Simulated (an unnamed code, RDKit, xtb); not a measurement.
**C4H7BF2Se: ranking a sample of isomers**

A sample of isomers of C4H7BF2Se is drawn. Aim: find which of them has the lowest free energy at 298.15 K, then its properties. The sample is small against all isomers, and the most stable one of this formula need not be in it.

The funnel: GFN2-xTB relaxations, single points with a density functional, relaxations at B3LYP/def2-SVP, harmonic vibrations (at GFN2-xTB), and a last energy at a higher level. All values are calculated.

### 1 Candidates

Isomers were taken from a list of plausible structures; this is a sample, not all of them. That gives 11 candidates.

| label | SMILES | spin |
| --- | --- | --- |
| c003 | C=C[C@H]([SeH])CB(F)F | singlet |
| c071 | FB(F)C[C@@H]1CC[Se]1 | singlet |
| c123 | CC1(B(F)F)C[Se]C1 | singlet |
| c177 | C=C[Se]CCB(F)F | singlet |
| c208 | C=C[C@H](C[SeH])B(F)F | singlet |
| c616 | C/C=C(/C[SeH])B(F)F | singlet |
| c651 | C=CC[Se]CB(F)F | singlet |
| c677 | BCC[Se]/C(F)=C\F | singlet |
| c844 | C/C=C(\C[SeH])B(F)F | singlet |
| c868 | FB(F)[C@@H]1CC[Se]C1 | singlet |
| c970 | FB(F)[C@@H]1CCC[Se]1 | singlet |

Candidates are built by distance geometry, with a force field where one applies, in up to four conformers (letters a to d).

### 2 First filter: tight binding

All 35 starts are relaxed the same way. One of them, c677c (taken from a list of plausible isomers, embedded by distance geometry and UFF), in full:

start.xyz reads:

```xyz
15
c677c
C     -2.024481    -0.394851     0.772031
C     -2.180230     0.917700     0.020302
C      0.311750     1.070504    -1.211414
C      1.189767     0.158180    -0.991835
B     -3.279837    -1.295216     0.714285
F      0.065293     1.443578    -2.521769
F      1.465554    -0.257103     0.320339
Se    -0.566381     2.014394     0.212943
H     -4.268442    -0.927690     0.175170
H     -3.333893    -2.384792     1.298214
H     -1.172969    -0.976298     0.338526
H     -1.716668    -0.218463     1.835489
H     -2.455126     0.761655    -1.049196
H     -3.038196     1.472482     0.486102
H      1.683698    -0.407252    -1.749220
```

Command:

```
$ xtb start.xyz --gfn 2 --opt
```

Output (excerpt; [...] marks lines left out):

```text
* xtb version 6.7.1
[...]
          :  # basis functions                  45          :
[...]
          :  # electrons                        46          :
[...]
          :  Hamiltonian                  GFN2-xTB          :
[...]
          :  net charge                          0          :
          :  unpaired electrons                  0          :
[...]
   *** convergence criteria satisfied after 13 iterations ***
[...]
   *** GEOMETRY OPTIMIZATION CONVERGED AFTER 39 ITERATIONS ***
[...]
   *** convergence criteria satisfied after 3 iterations ***
[...]
         ::                     SUMMARY                     ::
         :::::::::::::::::::::::::::::::::::::::::::::::::::::
         :: total energy             -25.949808284736 Eh    ::
         :: gradient norm              0.000958575620 Eh/a0 ::
         :: HOMO-LUMO gap              2.805839940750 eV    ::
         ::.................................................::
         :: SCC energy               -26.167062660262 Eh    ::
         :: -> isotropic ES            0.037339921533 Eh    ::
         :: -> anisotropic ES          0.002888120544 Eh    ::
         :: -> anisotropic XC         -0.001864006246 Eh    ::
         :: -> dispersion             -0.010340535612 Eh    ::
         :: repulsion energy           0.217254375526 Eh    ::
         :: add. restraining           0.000000000000 Eh    ::
         :: total charge              -0.000000000000 e     ::
         :::::::::::::::::::::::::::::::::::::::::::::::::::::
[...]
        23        2.0000           -0.3736538             -10.1676 (HOMO)
        24                         -0.2705411              -7.3618 (LUMO)
[...]
     #   Z          covCN         q      C6AA      α(0)
     1   6          3.745    -0.137    23.209     6.872
     2   6          3.788    -0.026    21.051     6.535
     3   6          2.742     0.149    24.739     8.144
     4   6          2.736     0.085    26.083     8.362
     5   5          2.781     0.243    17.692     7.033
     6   9          0.803    -0.203    11.263     3.964
     7   9          0.788    -0.194    11.175     3.949
     8  34          2.016    -0.087   238.663    26.919
     9   1          0.940    -0.081     4.936     3.474
    10   1          0.940    -0.079     4.886     3.456
    11   1          0.924     0.069     2.092     2.262
    12   1          0.924     0.063     2.170     2.304
    13   1          0.925     0.066     2.128     2.281
    14   1          0.925     0.055     2.255     2.348
[...]
     #   Z sym  total        # sym  WBO       # sym  WBO       # sym  WBO
 ---------------------------------------------------------------------------
     1   6      3.973 --     5      1.050     2      1.018    12      0.940
                            11      0.932
     2   6      3.976 --     1      1.018     8      1.003    14      0.961
                            13      0.961
     3   6      3.866 --     4      1.746     8      1.045     6      0.975
     4   6      3.867 --     3      1.746     7      0.976    15      0.951
                             8      0.116
     5   5      3.127 --     1      1.050     9      0.983    10      0.981
     6   9      1.132 --     3      0.975
     7   9      1.132 --     4      0.976
     8  34      2.394 --     3      1.045     2      1.003     4      0.116
     9   1      0.993 --     5      0.983
    10   1      0.991 --     5      0.981
[...]
molecular dipole:
                 x           y           z       tot (Debye)
 q only:       -0.768      -0.390       0.125
   full:       -0.736      -0.533      -0.101       2.324
molecular quadrupole (traceless):
[...]
          | TOTAL ENERGY              -25.949808284736 Eh   |
          | GRADIENT NORM               0.000958575620 Eh/α |
          | HOMO-LUMO GAP               2.805839940750 eV   |
           -------------------------------------------------
[...]
```

### 3 What the search left

35 of the 35 relaxations converged; 5 ended on a minimum already found. 30 distinct structures remain, the lowest 22 here:

| label | start | SMILES after | spin | energy (kcal/mol) |
| --- | --- | --- | --- | --- |
| c970a | drawn | FB(F)[C@@H]1CCC[Se]1 | singlet | 0.0 |
| c970d | drawn | FB(F)[C@@H]1CCC[Se]1 | singlet | 0.1 |
| c970c | drawn | FB(F)[C@@H]1CCC[Se]1 | singlet | 0.1 |
| c868a | drawn | FB(F)[C@@H]1CC[Se]C1 | singlet | 1.6 |
| c868b | drawn | FB(F)[C@@H]1CC[Se]C1 | singlet | 1.6 |
| c868c | drawn | FB(F)[C@@H]1CC[Se]C1 | singlet | 1.8 |
| c970b | drawn | FB(F)[C@@H]1CCC[Se]1 | singlet | 2.3 |
| c071a | drawn | FB(F)C[C@@H]1CC[Se]1 | singlet | 12.9 |
| c071c | drawn | FB(F)C[C@@H]1CC[Se]1 | singlet | 13.2 |
| c071b | drawn | FB(F)C[C@@H]1CC[Se]1 | singlet | 13.5 |
| c123a | drawn | CC1(B(F)F)C[Se]C1 | singlet | 14.1 |
| c844a | drawn | C/C=C(\C[SeH])B(F)F | singlet | 19.0 |
| c616a | drawn | C/C=C(/C[SeH])B(F)F | singlet | 19.8 |
| c844b | drawn | C/C=C(\C[SeH])B(F)F | singlet | 19.9 |
| c003a | drawn | C=C[C@H]([SeH])CB(F)F | singlet | 26.7 |
| c003b | drawn | C=C[C@H]([SeH])CB(F)F | singlet | 26.9 |
| c208d | drawn | C=C[C@H](C[SeH])B(F)F | singlet | 28.5 |
| c208b | drawn | C=C[C@H](C[SeH])B(F)F | singlet | 28.6 |
| c208c | drawn | C=C[C@H](C[SeH])B(F)F | singlet | 28.7 |
| c208a | drawn | C=C[C@H](C[SeH])B(F)F | singlet | 28.9 |
| c003c | drawn | C=C[C@H]([SeH])CB(F)F | singlet | 29.0 |
| c651d | drawn | C=CC[Se]CB(F)F | singlet | 29.2 |

### 4 Single points on the low minima

A choice of the minima (the low ones first, few conformers of a pattern, up to a cap) and the lowest that fell apart get a single point at r2SCAN-D4/def2-SVP on the tight-binding geometry, and one at HF/STO-3G for comparison. The lowest singlets are also tried as triplets at the same geometry (label ending in t). Within 30 kcal/mol but not screened, among others: c970c, c868c, c970b, c071b, c208c, c208a, c003c, c651b. The first, c970a:

input.yaml reads:

```yaml
crystal:
  periodic: [false, false, false]
  atoms:
    - symbol: C
      position_ang: [-0.616092, -1.175721, 1.233946]
    - symbol: C
      position_ang: [0.581208, -0.241792, 1.084497]
    - symbol: C
      position_ang: [1.263656, -0.535160, -0.246486]
    - symbol: C
      position_ang: [0.207544, -0.398012, -1.327069]
    - symbol: B
      position_ang: [-1.814945, -0.665491, 2.104842]
    - symbol: F
      position_ang: [-2.067086, 0.616167, 2.284105]
    - symbol: F
      position_ang: [-2.690516, -1.475742, 2.665740]
    - symbol: Se
      position_ang: [-1.397481, -1.335977, -0.633828]
    - symbol: H
      position_ang: [-0.297301, -2.191009, 1.482279]
    - symbol: H
      position_ang: [0.242183, 0.796090, 1.099093]
    - symbol: H
      position_ang: [1.264096, -0.390284, 1.922330]
    - symbol: H
      position_ang: [2.087704, 0.156199, -0.428010]
    - symbol: H
      position_ang: [1.659136, -1.552769, -0.239089]
    - symbol: H
      position_ang: [0.494839, -0.857250, -2.271370]
    - symbol: H
      position_ang: [-0.062608, 0.645101, -1.495967]
basis:
  gaussian:
    orbitals: def2-SVP
magnetization:
  spin_polarized: false
  initial_magnetization: 0
hamiltonian:
  xc: {name: r2SCAN}
  dispersion: d4
scf:
  lower_state_search: off
```

Command:

```
$ dft run input.yaml --threads 4 --pin off --max-ram 7830MiB --events-out events.jsonl --progress --plain --runs-dir runs
```

Output (excerpt; [...] marks lines left out):

```text
Warning: RAYON_NUM_THREADS=4 ignored (pool sized by the plan → 4); use --threads N
Functional definition: r2SCAN
  name "r2SCAN"
[...]
1834 factors; their error is unknown
[...]
mean field -75704.40488820 eV, -2782.0855653526 hartree, gradient 3.9e-6 eV, S^2 0.000000; 0 other end points of the search recorded, 0 dependent functions left out
reference -75704.40489918 eV, -2782.0855657562 hartree; 44, 44 occupied and 121, 121 virtual orbitals, 1834 factors
Total energy: -75704.51085139 eV, -2782.0894594280 hartree
Checks for a lower state left out: stability, starts, cluster_reference, orbital_swaps, neighbouring_geometries, increment
```

Wall time 2.5 s (4 threads of Arm Neoverse V2, shared host); peak memory 0.26 GiB.

Relative energies in kcal/mol, each column from its lowest structure that stays in one piece:

| label | SMILES | spin | GFN2-xTB | HF/STO-3G | r2SCAN-D4/def2-SVP |
| --- | --- | --- | --- | --- | --- |
| c970d | FB(F)[C@@H]1CCC[Se]1 | singlet | 0.1 | 0.5 | 0.0 |
| c970a | FB(F)[C@@H]1CCC[Se]1 | singlet | 0.0 | 0.0 | 0.9 |
| c868a | FB(F)[C@@H]1CC[Se]C1 | singlet | 1.6 | 0.4 | 4.0 |
| c868b | FB(F)[C@@H]1CC[Se]C1 | singlet | 1.6 | 0.6 | 4.0 |
| c844b | C/C=C(\C[SeH])B(F)F | singlet | 19.9 | 46.0 | 17.2 |
| c616a | C/C=C(/C[SeH])B(F)F | singlet | 19.8 | 45.8 | 17.6 |
| c844a | C/C=C(\C[SeH])B(F)F | singlet | 19.0 | 46.4 | 17.6 |
| c071a | FB(F)C[C@@H]1CC[Se]1 | singlet | 12.9 | 20.2 | 18.2 |
| c071c | FB(F)C[C@@H]1CC[Se]1 | singlet | 13.2 | 20.4 | 18.6 |
| c123a | CC1(B(F)F)C[Se]C1 | singlet | 14.1 | 21.7 | 21.6 |
| c003b | C=C[C@H]([SeH])CB(F)F | singlet | 26.9 | 53.5 | 24.1 |
| c003a | C=C[C@H]([SeH])CB(F)F | singlet | 26.7 | 53.9 | 25.0 |
| c651c | C=CC[Se]CB(F)F | singlet | 29.7 | 49.5 | 25.3 |
| c208d | C=C[C@H](C[SeH])B(F)F | singlet | 28.5 | 54.4 | 26.5 |
| c208b | C=C[C@H](C[SeH])B(F)F | singlet | 28.6 | 54.4 | 26.6 |
| c651d | C=CC[Se]CB(F)F | singlet | 29.2 | 50.7 | 26.7 |
| c970dt | FB(F)[C@@H]1CCC[Se]1 | triplet | – | – | 86.6 |
| c868at | FB(F)[C@@H]1CC[Se]C1 | triplet | – | – | 95.5 |

### 5 Third filter: density-functional geometries

5 candidates are relaxed at B3LYP/def2-SVP (chosen among the lowest in one piece, one conformer a pattern). The first, c970d:

input.yaml reads:

```yaml
crystal:
  periodic: [false, false, false]
  atoms:
    - {symbol: C, position_ang: [-0.870864, -1.223769, 0.868092]}
    - {symbol: C, position_ang: [0.413856, -1.667849, 0.175001]}
    - {symbol: C, position_ang: [0.817640, -0.592834, -0.828369]}
    - {symbol: C, position_ang: [-0.365981, -0.354777, -1.750752]}
    - {symbol: B, position_ang: [-0.807570, -0.029665, 1.882755]}
    - {symbol: F, position_ang: [-1.778713, 0.196668, 2.748191]}
    - {symbol: F, position_ang: [0.159748, 0.868554, 1.911311]}
    - {symbol: Se, position_ang: [-1.987016, -0.389429, -0.607663]}
    - {symbol: H, position_ang: [-1.452184, -2.068243, 1.240857]}
    - {symbol: H, position_ang: [0.240057, -2.608730, -0.352242]}
    - {symbol: H, position_ang: [1.199790, -1.824978, 0.915770]}
    - {symbol: H, position_ang: [1.688406, -0.905401, -1.406832]}
    - {symbol: H, position_ang: [1.069898, 0.325210, -0.296917]}
    - {symbol: H, position_ang: [-0.471900, -1.154965, -2.484562]}
    - {symbol: H, position_ang: [-0.318368, 0.603405, -2.265047]}
basis:
  gaussian: {orbitals: def2-SVP}
hamiltonian: {xc: {name: B3LYP}}
scf: {lower_state_search: "off"}
relax: {f_tol: 0.006}
```

Command:

```
$ dft run input.yaml --threads 4 --pin off --max-ram 7830MiB --events-out events.jsonl --progress --plain --runs-dir runs
```

Output (excerpt; [...] marks lines left out):

```text
Warning: RAYON_NUM_THREADS=4 ignored (pool sized by the plan → 4); use --threads N
[...]
Functional definition: B3LYP
  name "B3LYP"
[...]
1819 factors; integrals over basis functions are off by at most 2.9e-4 eV
[...]
mean field -75710.86869375 eV, -2782.3231058254 hartree, gradient 6.6e-6 eV, S^2 0.000000; 0 other end points of the search recorded, 0 dependent functions left out
[...]
reference -75710.86895385 eV, -2782.3231153837 hartree; 44, 44 occupied and 121, 121 virtual orbitals, 1819 factors
relax step   1: F+E_penalty+E_count = -75710.86869375 eV  Δ(F+E_penalty+E_count) = +0.000e0 eV  max|allowed force component| = 5.868e-1 eV/Å  Δτ_max = 0.0000 Å  (16 SCF iters, accepted)
[...]
relax step   3: F+E_penalty+E_count = -75710.90605230 eV  Δ(F+E_penalty+E_count) = -3.736e-2 eV  max|allowed force component| = 2.164e-1 eV/Å  Δτ_max = 0.0503 Å  (19 SCF iters, accepted)
[...]
Atom 6 at     0.190818     0.805729     1.946777 Å, force     0.000158     0.000592    -0.000650 eV/Å
Atom 7 at    -1.991896    -0.373073    -0.602349 Å, force     0.000548     0.000441     0.001175 eV/Å
Atom 8 at    -1.465978    -2.074518     1.253853 Å, force     0.000472     0.000469    -0.000512 eV/Å
Atom 9 at     0.282712    -2.628320    -0.287336 Å, force     0.000447    -0.000296     0.000120 eV/Å
Atom 10 at     1.223747    -1.773564     0.949875 Å, force     0.000307    -0.000045    -0.000110 eV/Å
Atom 11 at     1.687380    -0.949774    -1.445217 Å, force    -0.000059    -0.000240    -0.000178 eV/Å
Atom 12 at     1.121706     0.328379    -0.352229 Å, force    -0.000347    -0.000549     0.000053 eV/Å
Atom 13 at    -0.501244    -1.128660    -2.522780 Å, force    -0.000207     0.000141     0.000721 eV/Å
Atom 14 at    -0.325281     0.632926    -2.269581 Å, force     0.000145     0.000022     0.000306 eV/Å
Dipole moment:     0.327861    -0.334319    -0.333513 e Å
Checks for a lower state left out: stability, starts, cluster_reference, orbital_swaps, neighbouring_geometries, increment
```

It took 32 s on 4 threads of Arm Neoverse V2, shared host; peak memory 0.5 GiB.

Energy change by step (eV): 0.0000, 0.0187, -0.0374, -0.0387, -0.0472, -0.0477, -0.0477, -0.0478, -0.0478, -0.0478.

After the run. Bond lengths: C1–C2 1.534 Å, C2–C3 1.534 Å, C3–C4 1.530 Å, C1–B5 1.560 Å, B5–F6 1.328 Å, B5–F7 1.330 Å, C1–Se8 2.031 Å, C4–Se8 1.990 Å, C1–H9 1.099 Å, C2–H10 1.103 Å, C2–H11 1.104 Å, C3–H12 1.103 Å, C3–H13 1.101 Å, C4–H14 1.100 Å, C4–H15 1.099 Å. Some angles: C1–C2–C3 109.5°, C2–C1–B5 118.1°, C2–C1–Se8 105.2°, B5–C1–Se8 99.7°, C2–C3–C4 108.8°, C3–C4–Se8 106.6°, C1–B5–F6 121.4°, C1–B5–F7 122.3°, F6–B5–F7 116.3°, C1–Se8–C4 89.4°.

### 6 After refinement

| label | spin | r2SCAN-D4/def2-SVP (kcal/mol) | B3LYP/def2-SVP, relaxed (kcal/mol) | time |
| --- | --- | --- | --- | --- |
| c970d | singlet | 0.0 | 0.0 | 32 s |
| c868a | singlet | 4.0 | 3.3 | 90 s |
| c844b | singlet | 17.2 | 12.2 | 54 s |
| c616a | singlet | 17.6 | 12.9 | 43 s |
| c071a | singlet | 18.2 | 16.2 | 47 s |

c970d: Bond lengths: C1–C2 1.534 Å, C2–C3 1.534 Å, C3–C4 1.530 Å, C1–B5 1.560 Å, B5–F6 1.328 Å, B5–F7 1.330 Å, C1–Se8 2.031 Å, C4–Se8 1.990 Å, C1–H9 1.099 Å, C2–H10 1.103 Å, C2–H11 1.104 Å, C3–H12 1.103 Å, C3–H13 1.101 Å, C4–H14 1.100 Å, C4–H15 1.099 Å. Some angles: C1–C2–C3 109.5°, C2–C1–B5 118.1°, C2–C1–Se8 105.2°, B5–C1–Se8 99.7°, C2–C3–C4 108.8°, C3–C4–Se8 106.6°, C1–B5–F6 121.4°, C1–B5–F7 122.3°, F6–B5–F7 116.3°, C1–Se8–C4 89.4°.

c868a: Bond lengths: C1–C2 1.541 Å, C2–C3 1.531 Å, C1–C4 1.545 Å, C1–B5 1.572 Å, B5–F6 1.326 Å, B5–F7 1.325 Å, C3–Se8 1.987 Å, C4–Se8 1.994 Å, C1–H9 1.104 Å, C2–H10 1.103 Å, C2–H11 1.104 Å, C3–H12 1.099 Å, C3–H13 1.100 Å, C4–H14 1.100 Å, C4–H15 1.099 Å. Some angles: C1–C2–C3 108.6°, C2–C1–C4 107.2°, C2–C1–B5 114.2°, C4–C1–B5 109.3°, C2–C3–Se8 106.2°, C1–C4–Se8 106.4°, C1–B5–F6 121.4°, C1–B5–F7 122.4°, F6–B5–F7 116.2°, C3–Se8–C4 89.4°.

c844b: Bond lengths: C1–C2 1.496 Å, C2–C3 1.355 Å, C3–C4 1.502 Å, C3–B5 1.554 Å, B5–F6 1.328 Å, B5–F7 1.327 Å, C4–Se8 1.998 Å, C1–H9 1.105 Å, C1–H10 1.099 Å, C1–H11 1.105 Å, C2–H12 1.097 Å, C4–H13 1.099 Å, C4–H14 1.097 Å, Se8–H15 1.477 Å. Some angles: C1–C2–C3 128.6°, C2–C3–C4 124.1°, C2–C3–B5 118.0°, C4–C3–B5 118.0°, C3–C4–Se8 112.5°, C3–B5–F6 122.2°, C3–B5–F7 121.5°, F6–B5–F7 116.4°, C1–C2–H12 114.7°, C3–C2–H12 116.7°.

c616a: Bond lengths: C1–C2 1.497 Å, C2–C3 1.354 Å, C3–C4 1.506 Å, C3–B5 1.558 Å, B5–F6 1.329 Å, B5–F7 1.327 Å, C4–Se8 1.997 Å, C1–H9 1.105 Å, C1–H10 1.096 Å, C1–H11 1.104 Å, C2–H12 1.101 Å, C4–H13 1.100 Å, C4–H14 1.099 Å, Se8–H15 1.477 Å. Some angles: C1–C2–C3 129.0°, C2–C3–C4 119.7°, C2–C3–B5 124.4°, C4–C3–B5 115.9°, C3–C4–Se8 112.4°, C3–B5–F6 124.2°, C3–B5–F7 120.1°, F6–B5–F7 115.7°, C1–C2–H12 114.1°, C3–C2–H12 116.9°.

### 7 Are they minima? Harmonic frequencies

The lowest few in one piece go on as finalists (c616a, c071a drop out). In this search the thermal terms come from GFN2-xTB at its own nearest minimum. The first, c970d:

start.xyz reads:

```xyz
15
c970d
C     -0.886007    -1.222149     0.874039
C      0.424395    -1.648492     0.199247
C      0.822677    -0.605429    -0.852766
C     -0.377117    -0.341538    -1.764980
B     -0.839604    -0.033473     1.882744
F     -1.829510     0.185152     2.740295
F      0.190818     0.805729     1.946777
Se    -1.991896    -0.373073    -0.602349
H     -1.465978    -2.074518     1.253853
H      0.282712    -2.628320    -0.287336
H      1.223747    -1.773564     0.949875
H      1.687380    -0.949774    -1.445217
H      1.121706     0.328379    -0.352229
H     -0.501244    -1.128660    -2.522780
H     -0.325281     0.632926    -2.269581
```

Command:

```
$ xtb start.xyz --gfn 2 --ohess tight
```

Output (excerpt; [...] marks lines left out):

```text
* xtb version 6.7.1
[...]
          :  # basis functions                  45          :
[...]
          :  # electrons                        46          :
[...]
          :  Hamiltonian                  GFN2-xTB          :
[...]
          :  net charge                          0          :
          :  unpaired electrons                  0          :
[...]
   *** convergence criteria satisfied after 14 iterations ***
[...]
   *** GEOMETRY OPTIMIZATION CONVERGED AFTER 11 ITERATIONS ***
[...]
   *** convergence criteria satisfied after 3 iterations ***
[...]
         ::                     SUMMARY                     ::
         :::::::::::::::::::::::::::::::::::::::::::::::::::::
         :: total energy             -26.105925231929 Eh    ::
         :: gradient norm              0.000124620736 Eh/a0 ::
         :: HOMO-LUMO gap              3.016224937008 eV    ::
         ::.................................................::
         :: SCC energy               -26.315007046449 Eh    ::
         :: -> isotropic ES            0.056648986198 Eh    ::
         :: -> anisotropic ES         -0.000693676287 Eh    ::
         :: -> anisotropic XC          0.003918999195 Eh    ::
         :: -> dispersion             -0.011514462374 Eh    ::
         :: repulsion energy           0.209081814519 Eh    ::
         :: add. restraining           0.000000000000 Eh    ::
         :: total charge              -0.000000000000 e     ::
         :::::::::::::::::::::::::::::::::::::::::::::::::::::
[...]
        23        2.0000           -0.3653129              -9.9407 (HOMO)
        24                         -0.2544688              -6.9244 (LUMO)
[...]
molecular dipole:
                 x           y           z       tot (Debye)
 q only:        0.622      -0.736      -0.867
   full:        1.010      -0.794      -0.636       3.643
molecular quadrupole (traceless):
[...]
          | TOTAL ENERGY              -26.105925231930 Eh   |
          | TOTAL ENTHALPY            -25.987323437039 Eh   |
          | TOTAL FREE ENERGY         -26.031935545942 Eh   |
          | GRADIENT NORM               0.000124577125 Eh/α |
[...]
```

### 8 Thermal terms of the finalists

As xtb prints them, at 298.15 K, with its own treatment of low modes:

| label | SMILES | spin | lowest mode (cm⁻¹) | zero-point (kcal/mol) | G − E (kcal/mol) |
| --- | --- | --- | --- | --- | --- |
| c970d | FB(F)[C@@H]1CCC[Se]1 | singlet | 51 | 68.4 | 46.4 |
| c868a | FB(F)[C@@H]1CC[Se]C1 | singlet | 13 | 68.2 | 46.0 |
| c844b | C/C=C(\C[SeH])B(F)F | singlet | 32 | 64.2 | 40.8 |

(Part 1 of 2 ends here.)
